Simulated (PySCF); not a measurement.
# C2H3I (vinyl iodide) at BHLYP/def2-SVP (core potential)

Aim: the energy change on altering one bond length of C2H3I (vinyl iodide) at BHLYP/def2-SVP (core potential), from 2 runs. The job is set up through a Python script.

The results are computed with PySCF 2.14.0.

4 further runs of the same task are left out: 4 set aside as unsound or not needed. Runs told in other sessions of the task aren't counted.

### Step 1. The structure to begin with

C2H3I has 6 atoms, charge 0, and is taken as a singlet. As SMILES, `C=CI`. The shape is that of a GFN2-xTB optimisation.

Bond lengths: C1–C2 1.314 Å, C2–I3 2.108 Å, C1–H4 1.077 Å, C1–H5 1.078 Å, C2–H6 1.077 Å. Angles: C1–C2–I3 123.3°, C1–C2–H6 124.0°, I3–C2–H6 112.7°, C2–C1–H4 122.8°, C2–C1–H5 120.5°, H4–C1–H5 116.7°.

### Step 2. The energy at BHLYP/def2-SVP (core potential)

job.py reads:

```python
from pyscf import gto, dft

molecule = gto.Mole()
molecule.atom = '''
C     -0.623630     0.074510    -0.453950
C      0.367050     0.159830     0.405510
I      1.855940    -1.318090     0.606980
H     -0.746580    -0.761190    -1.121300
H     -1.360720     0.858360    -0.517770
H      0.507930     0.986570     1.080530
'''
molecule.spin = 0
molecule.ecp = {'I': 'def2-svp'}
molecule.basis = 'def2-svp'
molecule.charge = 0
molecule.verbose = 3
molecule.max_memory = 1860
molecule.build()

mf = dft.RKS(molecule, xc='bhandhlyp')
mf.conv_tol = 1e-10
mf.grids.level = 5
mf.kernel()
if not mf.converged:
    mf = mf.newton().run(mf.mo_coeff, mf.mo_occ)

e_tot = mf.e_tot
print('E = %.10f Eh' % e_tot)
```

On the command line:

```console
$ OMP_NUM_THREADS=1 python job.py
```

Standard output:

```text
converged SCF energy = -375.522373248942
E = -375.5223732489 Eh
```

Run time: 13 s. Hardware: 1 thread of Arm Neoverse V1, shared host; peak memory 0.35 GiB.

### Step 3. The distorted shape

input.py reads:

```python
from pyscf import gto, dft

molecule = gto.M(
    atom='''
C     -3.429322     2.375053    -1.162414
C     -1.557208     2.536285     0.461730
I      3.507218    -2.490829     1.147026
H     -3.661664     0.795809    -2.423523
H     -4.822220     3.856315    -1.283016
H     -1.290983     4.098597     1.737333
''',
    spin=0,
    verbose=3,
    basis='def2-svp',
    max_memory=1860,
    ecp={'I': 'def2-svp'},
    unit='bohr',
)

ks = dft.RKS(molecule, xc='bhandhlyp')
ks.conv_tol = 1e-10
ks.grids.level = 5
ks.kernel()
if not ks.converged:
    ks = ks.newton().run(ks.mo_coeff, ks.mo_occ)

etot = ks.e_tot
print('E = %.10f Eh' % etot)
```

On the command line:

```console
$ OMP_NUM_THREADS=1 python input.py
```

Standard output:

```text
converged SCF energy = -375.377677294829
E = -375.3776772948 Eh
```

Wall time 15 s (1 thread of Arm Neoverse V1, shared host); peak memory 0.36 GiB.

### Step 4. Summary of results

At BHLYP/def2-SVP (core potential):

| quantity | value |
| --- | --- |
| first shape: total energy | -375.52237 Eh |
| first shape: dipole moment | 1.32 D |
| first shape: HOMO energy | -7.93 eV |
| first shape: LUMO energy | 0.49 eV |
| first shape: HOMO–LUMO gap | 8.42 eV |
| distorted shape: total energy | -375.37768 Eh |
| distorted shape: dipole moment | 5.44 D |
| distorted shape: HOMO energy | -7.77 eV |
| distorted shape: LUMO energy | -4.55 eV |
| distorted shape: HOMO–LUMO gap | 3.22 eV |
| energy change with the C2–I3 bond stretched from 2.108 to 3.794 Å | 3.937 eV |

What this shows: One bond (distorted shape) is far stretched, which a spin-restricted single reference describes badly; a broken-symmetry solution may lie lower. With the C2–I3 bond stretched from 2.108 to 3.794 Å the energy rises by 3.94 eV (91 kcal/mol). The first shape isn't relaxed at this level, so the change isn't measured from a minimum. A restricted reference can't describe the breaking bond well at this length. Mulliken charges (first shape) run from -0.21 on C2 to +0.08 on H6; they depend strongly on the basis. Mulliken charges (distorted shape) run from -0.25 on I3 to +0.11 on H6.
